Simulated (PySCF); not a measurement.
# C6H9NSi: a tour of settings

Aim: see how C6H9NSi (`N#C[C@]1(C[SiH3])[C@@H]2C[C@@H]21`) answers to the choice of functional, basis, grid and SCF options, and what happens with inputs that are wrong on purpose.

Programs: PySCF 2.14.0, with density-fitted response routines of our own. Each step states its level of theory. These are calculated values for one molecule, in the gas phase or a continuum, unless marked as measured. Atoms are numbered from 0 throughout.

## 1. The starting structure

17 atoms, charge 0, multiplicity 1; geometry from: GFN2-xTB.

Bonds of the start (Å): N0–C1 1.15, C1–C2 1.43, C2–C3 1.52, C3–Si4 1.91, C2–C5 1.51, C5–C6 1.50, C6–C7 1.50, C7–C2 1.51, C7–C5 1.48, C3–H8 1.09, C3–H9 1.09, Si4–H10 1.47, Si4–H11 1.46, Si4–H12 1.46, C5–H13 1.07, C6–H14 1.08, C6–H15 1.08, C7–H16 1.07.

## 2. TDDFT and polarisability: B97-2/def2-SVPD

The job: settings as JSON, then the geometry in Å.

```
{"job": {"kind": "uv", "xc": "B97-2", "basis": "def2-SVPD", "nstates": 3, "ntriplets": 5, "tda": false, "scf": {"aux": "def2-universal-jfit", "max_cycle": 96}}, "charge": 0, "multiplicity": 1}
N      0.125429    -2.805678    -0.590036
C     -0.056283    -1.692676    -0.390531
C     -0.251148    -0.305419    -0.108772
C      0.964653     0.344852     0.523085
Si     2.440957     0.466802    -0.682441
C     -1.628542     0.161230     0.301288
C     -2.357417    -0.300413    -0.921613
C     -1.108645     0.516054    -1.039854
H      1.253845    -0.229760     1.405960
H      0.682221     1.340038     0.872321
H      2.049150     1.332220    -1.797829
H      2.786043    -0.863423    -1.171961
H      3.557353     1.065379     0.049020
H     -1.943276     0.711107     1.162120
H     -3.294487     0.190911    -1.152153
H     -2.336992    -1.349469    -1.191682
H     -0.889859     1.430272    -1.547903
```

Method: TDDFT B97-2/def2-SVPD, vertical, gas phase, core orbitals frozen in the response.

Run with:

```
$ OMP_NUM_THREADS=1 python probes_run.py task.json out
```

The driver reads the jobs from task.json and runs them one after another.

The log of the run:

```text
final grid: 138520 points
cycle   1  E = -577.4041430244  dE =  1.143e+00  |g| = 4.566e-01  |ddm| = 7.568e+00
cycle   2  E = -577.2770139656  dE =  1.271e-01  |g| = 8.900e-01  |ddm| = 2.264e+00
cycle   3  E = -577.4517704399  dE = -1.748e-01  |g| = 1.618e-01  |ddm| = 1.762e+00
cycle   4  E = -577.4579309546  dE = -6.161e-03  |g| = 3.671e-02  |ddm| = 3.108e-01
cycle   5  E = -577.4582613010  dE = -3.303e-04  |g| = 8.307e-03  |ddm| = 9.322e-02
cycle   6  E = -577.4582796146  dE = -1.831e-05  |g| = 1.911e-03  |ddm| = 2.861e-02
cycle   7  E = -577.4582804317  dE = -8.170e-07  |g| = 6.093e-04  |ddm| = 7.863e-03
cycle   8  E = -577.4582805221  dE = -9.043e-08  |g| = 1.140e-04  |ddm| = 1.921e-03
cycle   9  E = -577.4582805256  dE = -3.559e-09  |g| = 2.777e-05  |ddm| = 4.639e-04
cycle  10  E = -577.4582805258  dE = -1.967e-10  |g| = 9.587e-06  |ddm| = 1.163e-04
converged SCF energy = -577.4582805258

Static polarisability (au): isotropic 93.446, principal 79.622 95.084 105.632

Singlet excitations
state   eV       nm        f      main configurations
  1   7.2427    171.2   0.00032   H->L+1 0.41, H->L 0.30, H-1->L 0.14
  2   7.3196    169.4   0.00745   H-1->L 0.31, H->L 0.28, H-1->L+2 0.15
  3   7.3774    168.1   0.00384   H->L+1 0.49, H->L 0.21, H-1->L 0.10

Triplet excitations (Tamm-Dancoff, eV): 6.2917 6.6703 6.9409 6.9509 7.2472
```

It took 38 s on 1 thread of Intel Xeon Platinum 8488C, shared host; peak memory 0.71 GiB.

The run ended normally, but its values are not to be used for the molecule: the fitting basis def2-universal-jfit is not made for Coulomb and exchange fitting here.

## 3. Shielding tensors: B3LYP/pcSseg-1

The job: settings as JSON, then the geometry in Å.

```
{"job": {"kind": "nmr", "xc": "B3LYP", "basis": "pcSseg-1", "pop": true, "scf": {"max_cycle": 78}}, "charge": 0, "multiplicity": 1}
N      0.066352    -1.484204    -0.312129
C     -0.029774    -0.895426    -0.206591
C     -0.132857    -0.161567    -0.057540
C      0.510301     0.182427     0.276712
Si     1.291266     0.246938    -0.361011
C     -0.861499     0.085291     0.159381
C     -1.247074    -0.158918    -0.487533
C     -0.586473     0.272993    -0.550083
H      0.663284    -0.121543     0.743753
H      0.360895     0.708880     0.461458
H      1.084000     0.704744    -0.951052
H      1.473817    -0.456751    -0.619967
H      1.881840     0.563585     0.025932
H     -1.027993     0.376176     0.614761
H     -1.742784     0.100992    -0.609489
H     -1.236269    -0.713869    -0.630400
H     -0.470735     0.756614    -0.818841
```

Method: GIAO B3LYP/pcSseg-1 NMR shielding, non-relativistic, gas phase.

The log of the run:

```text
final grid: 138520 points
cycle   1  E = -557.3592840805  dE =  3.455e+01  |g| = 4.732e+00  |ddm| = 1.061e+02
cycle   2  E = -535.8970363915  dE =  2.146e+01  |g| = 1.104e+01  |ddm| = 1.470e+03
cycle   3  E = -560.2509644980  dE = -2.435e+01  |g| = 8.051e-01  |ddm| = 1.438e+03
cycle   4  E = -560.3847907175  dE = -1.338e-01  |g| = 3.627e-01  |ddm| = 4.428e+01
cycle   5  E = -560.4061516535  dE = -2.136e-02  |g| = 9.486e-02  |ddm| = 9.259e+00
cycle   6  E = -560.4074786719  dE = -1.327e-03  |g| = 1.728e-02  |ddm| = 1.605e+00
cycle   7  E = -560.4075163012  dE = -3.763e-05  |g| = 7.485e-03  |ddm| = 1.435e+00
cycle   8  E = -560.4075245016  dE = -8.200e-06  |g| = 1.666e-03  |ddm| = 6.237e-01
cycle   9  E = -560.4075248906  dE = -3.890e-07  |g| = 3.507e-04  |ddm| = 1.177e-01
cycle  10  E = -560.4075249102  dE = -1.964e-08  |g| = 6.465e-05  |ddm| = 2.158e-02
cycle  11  E = -560.4075249109  dE = -6.985e-10  |g| = 1.818e-05  |ddm| = 1.183e-03
converged SCF energy = -560.4075249109

GIAO shielding tensors (ppm)
atom      isotropic    diamagn.    paramagn.     s11        s22        s33       span
  0 N       96.954     481.601    -384.647    -60.968     20.442    331.389    392.357
  1 C       -0.736     196.323    -197.059   -168.630   -131.285    297.707    466.337
  2 C      238.873      57.927     180.946    131.165    244.549    340.906    209.742
  3 C      209.214     297.025     -87.811    125.542    203.398    298.701    173.159
  4 Si     418.220     910.667    -492.447    295.413    372.382    586.864    291.451
  5 C      206.821     206.907      -0.086    144.571    164.061    311.832    167.261
  6 C      234.921     279.738     -44.817    180.071    234.983    289.708    109.637
  7 C      213.167     187.645      25.522    134.519    213.397    291.585    157.066
  8 H       60.196      50.388       9.808     51.540     53.811     75.236     23.695
  9 H       59.862      50.761       9.101     48.180     57.492     73.913     25.733
 10 H       37.343      36.905       0.438     24.893     36.323     50.814     25.921
 11 H       35.345      45.502     -10.157     24.350     33.711     47.973     23.622
 12 H       34.909      40.560      -5.651     20.941     25.300     58.486     37.545
 13 H       58.899      48.386      10.513     45.820     64.528     66.349     20.528
 14 H       65.700      81.957     -16.258     51.659     53.488     91.952     40.293
 15 H       56.875      70.502     -13.627     43.257     60.094     67.273     24.015
 16 H       57.913      44.818      13.094     49.015     58.969     65.755     16.740
```

Wall time 34 s (1 thread of Intel Xeon Platinum 8488C, shared host); peak memory 0.93 GiB.

The run ended normally, but its values are not to be used for the molecule: all coordinates were scaled by 0.529, as when Å and bohr are mixed up.

## 4. Nuclear shieldings: mPW1PW91/pcSseg-1

The job: settings as JSON, then the geometry in Å.

```
{"job": {"kind": "nmr", "xc": "mPW1PW91", "basis": "pcSseg-1", "pop": true}, "charge": 0, "multiplicity": 1}
N      0.125429    -2.805678    -0.590036
C     -0.056283    -1.692676    -0.390531
C     -0.251148    -0.305419    -0.108772
C      0.964653     0.344852     0.523085
Si     2.440957     0.466802    -0.682441
C     -1.628542     0.161230     0.301288
C     -2.357417    -0.300413    -0.921613
C     -1.108645     0.516054    -1.039854
H      1.253845    -0.229760     1.405960
H      0.682221     1.340038     0.872321
H      2.049150     1.332220    -1.797829
H      2.786043    -0.863423    -1.171961
H      3.557353     1.065379     0.049020
H     -1.943276     0.711107     1.162120
H     -3.294487     0.190911    -1.152153
H     -2.336992    -1.349469    -1.191682
H     -0.889859     1.430272    -1.547903
```

Method: GIAO mPW1PW91/pcSseg-1 NMR shielding, non-relativistic, gas phase.

The log of the run:

```text
coarse grid: 14784 points
cycle   1  E = -577.9889908185  dE =  1.263e+00  |g| = 4.652e-01  |ddm| = 3.893e+00
cycle   2  E = -577.8740893559  dE =  1.149e-01  |g| = 8.783e-01  |ddm| = 1.195e+00
cycle   3  E = -578.0387911643  dE = -1.647e-01  |g| = 1.533e-01  |ddm| = 8.312e-01
cycle   4  E = -578.0440718674  dE = -5.281e-03  |g| = 3.836e-02  |ddm| = 1.711e-01
cycle   5  E = -578.0444157994  dE = -3.439e-04  |g| = 8.543e-03  |ddm| = 4.932e-02
cycle   6  E = -578.0444340566  dE = -1.826e-05  |g| = 1.750e-03  |ddm| = 1.235e-02
cycle   7  E = -578.0444346791  dE = -6.225e-07  |g| = 5.962e-04  |ddm| = 2.364e-03
final grid: 138520 points
cycle   8  E = -578.0917967642  dE = -3.817e-05  |g| = 4.895e-03  |ddm| = 3.909e-02
cycle   9  E = -578.0917949596  dE =  1.805e-06  |g| = 5.697e-03  |ddm| = 1.221e-02
cycle  10  E = -578.0918030657  dE = -8.106e-06  |g| = 7.561e-04  |ddm| = 6.019e-03
cycle  11  E = -578.0918031614  dE = -9.579e-08  |g| = 3.888e-04  |ddm| = 9.463e-04
cycle  12  E = -578.0918031911  dE = -2.967e-08  |g| = 9.613e-05  |ddm| = 3.136e-04
cycle  13  E = -578.0918031933  dE = -2.186e-09  |g| = 2.018e-05  |ddm| = 1.214e-04
cycle  14  E = -578.0918031934  dE = -8.993e-11  |g| = 5.184e-06  |ddm| = 2.046e-05
converged SCF energy = -578.0918031934

GIAO shielding tensors (ppm)
atom      isotropic    diamagn.    paramagn.     s11        s22        s33       span
  0 N      -31.835     341.420    -373.254   -215.043   -188.980    308.519    523.562
  1 C       60.769     260.283    -199.514    -59.149    -50.786    292.243    351.392
  2 C      149.240     251.386    -102.146    130.414    136.760    180.547     50.133
  3 C      170.039     247.470     -77.431    148.164    165.320    196.633     48.468
  4 Si     420.430     879.115    -458.685    397.043    406.296    457.952     60.909
  5 C      170.858     247.691     -76.833    122.744    183.227    206.602     83.859
  6 C      159.930     258.349     -98.419    141.155    153.411    185.224     44.070
  7 C      173.793     248.437     -74.644    129.611    184.270    207.498     77.887
  8 H       30.253      30.202       0.051     25.158     28.625     36.977     11.819
  9 H       31.250      31.595      -0.345     25.861     30.797     37.092     11.231
 10 H       27.963      29.103      -1.140     23.895     27.352     32.641      8.746
 11 H       27.487      28.637      -1.150     23.652     26.823     31.986      8.334
 12 H       27.975      28.186      -0.211     24.410     25.350     34.164      9.754
 13 H       29.613      32.093      -2.481     23.303     27.281     38.254     14.951
 14 H       30.458      30.082       0.376     24.735     25.806     40.834     16.099
 15 H       30.567      32.129      -1.562     23.796     29.792     38.114     14.318
 16 H       29.649      32.467      -2.818     23.036     28.084     37.828     14.792
```

It took 28 s on 1 thread of Intel Xeon Platinum 8488C, shared host; peak memory 0.93 GiB.

Shifts follow as δ = σ(reference) − σ, with reference shieldings (ppm) from runs at the same level and on the same kind of geometry: ¹H TMS 31.77, ¹³C TMS 186.1, ²⁹Si TMS 347.9, ¹⁵N NH3 266.3. The references are single molecules in the gas phase, so shifts against H2O, NH3, PH3, H3PO4 or CFCl3 are not on the usual liquid scales and can be off by tens of ppm. Atoms listed in one row are averaged.

```csv
atoms,environment,σ (ppm),δ (ppm)
C1,nitrile carbon,60.8,125.3
C2,three-membered-ring carbon,149.2,36.8
C6,three-membered-ring carbon,159.9,26.1
C3,sp3 CH2 bonded to Si,170.0,16.0
"C5, C7",three-membered-ring carbon,172.3,13.7
"H10, H11, H12",hydrogen on a silicon bonded to C,27.81,3.96
"H13, H16",hydrogen on a three-membered-ring carbon,29.63,2.14
H14,hydrogen on a three-membered-ring carbon,30.46,1.31
H15,hydrogen on a three-membered-ring carbon,30.57,1.20
"H8, H9",hydrogen on an sp3 CH2 bonded to Si,30.75,1.01
N0,nitrile nitrogen,-31.8,298.1
Si4,"silicon bonded to C, 3 H",420.4,-72.5
```

Charges from the same density, by scheme (e):

```csv
atoms,Mulliken,IAO,Hirshfeld,ESP fit
N0,-0.26,-0.25,-0.23,-0.52
C1,0.23,0.13,0.08,0.56
C2,-0.49,-0.01,0.03,-0.27
C3,-0.36,-0.53,-0.15,-0.30
Si4,0.53,0.62,0.32,0.39
"C5, C7",-0.02,-0.14,-0.04,-0.07
C6,-0.13,-0.27,-0.07,-0.44
```

Mayer bond orders: N0–C1 3.04, C1–C2 0.94, C2–C3 1.01, C3–Si4 0.89, C2–C5 0.96, C5–C6 0.97, C6–C7 0.97, C7–C2 0.95, C7–C5 0.77.

Ring of atoms C2, C5, C7: NICS(0) -47.8, NICS(1) -11.3, NICS(1)zz -20.3 ppm (means of both faces; NICS(1) differs between them: -14.5 and -8.0).

In rings of three or four atoms NICS is ruled by the nearby σ bonds, so it says little on aromaticity.

Ring of atoms C5, C6, C7: NICS(0) -45.8, NICS(1) -11.5, NICS(1)zz -24.5 ppm (means of both faces; NICS(1) differs between them: -15.2 and -7.9).

In rings of three or four atoms NICS is ruled by the nearby σ bonds, so it says little on aromaticity.

## 5. Shielding tensors: PW91/IGLO-II

Settings changed since step 4:

```diff
@@ -1,2 +1,2 @@
-{"job": {"kind": "nmr", "xc": "mPW1PW91", "basis": "pcSseg-1", "pop": true}, "charge": 0, "multiplicity": 1}
+{"job": {"kind": "nmr", "xc": "PW91", "basis": "IGLO-II", "pop": false, "scf": {"max_cycle": 97}}, "charge": 0, "multiplicity": 5}
 N      0.125429    -2.805678    -0.590036
```

Method: PW91/IGLO-II.

The log of the run:

```text
NotImplementedError: this response code serves closed shells only; the SCF ended at -577.64942662 Eh with <S^2> = 6.0087
```

Wall time 81 s (1 thread of Intel Xeon Platinum 8488C, shared host); peak memory 0.54 GiB.

Diagnosis: The input makes an open shell, and this response code serves closed shells alone. Cure: restore the closed-shell charge and spin, or use an unrestricted response code.

(Part 1 of 2 ends here.)
